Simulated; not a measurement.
# NbBr3: the cost of one run

Computed with an electronic-structure code (DFT PBE, scalar-relativistic, plane waves, PAW, unless a step's input says otherwise).

2 further runs of the same task are left out: 2 set aside as unsound or not needed.

## Step 1: The structure to begin with

It takes space group Pm-3m (No. 221, cubic). The conventional cell has a = 5.097 Å, b = 5.097 Å, c = 5.097 Å, α = 90.00°, β = 90.00°, γ = 90.00°. Nb (site symmetry m-3m) has 6 Br at 2.55 Å as nearest neighbours. Around Br (site symmetry 4/mmm) lie 2 Nb at 2.55 Å.

Coordinates:

```
CELL_PARAMETERS angstrom
5.09688 0.00000 0.00000
0.00000 5.09688 0.00000
0.00000 0.00000 5.09688
ATOMIC_POSITIONS crystal
Nb 0.00000 0.00000 0.00000
Br 0.50000 0.00000 0.00000
Br 0.00000 0.50000 0.00000
Br 0.00000 0.00000 0.50000
```

This is candidate A: ReO3 type (Pm-3m, No. 221).

(A quick probe on a coarse mesh, which set the mesh and smearing, is not shown.)

## Step 3: Relaxing cell and atoms (candidate A)

input.yaml

```yaml
crystal:
  lattice:
    - [5.0968838537, 0.0, 0.0]
    - [0.0, 5.0968838537, 0.0]
    - [0.0, 0.0, 5.0968838537]
  atoms:
    - { symbol: Nb, position: [0.0, 0.0, 0.0], spin: 1.1 }
    - { symbol: Br, position: [0.5, 0.0, 0.0] }
    - { symbol: Br, position: [0.0, 0.5, 0.0] }
    - { symbol: Br, position: [0.0, 0.0, 0.5] }
basis:
  ecutwfc: 420
kpoints:
  mp_grid: { grid: [10, 10, 10] }
hamiltonian:
  xc: pbe
scf:
  occupations: { method: gaussian, width: 0.1 }
output:
  forces: true
  stress: true
  eigenvalues: true
  populations: true
magnetization:
  spin_polarized: true
relax:
  adjacent_minimum: "off"
  f_tol: 0.01
  max_steps: 80
  cell: { stress_tol: 0.05 }
```

Launch:

```
dft run input.yaml --threads 1 --pin off --max-ram 2560MiB --backend cpu --events-out ev --progress --plain --runs-dir out
```

Q: Estimate wall time and peak memory on 1 thread of Arm Neoverse V1, shared host.

About 2.1 min, with a peak of 0.57 GiB.
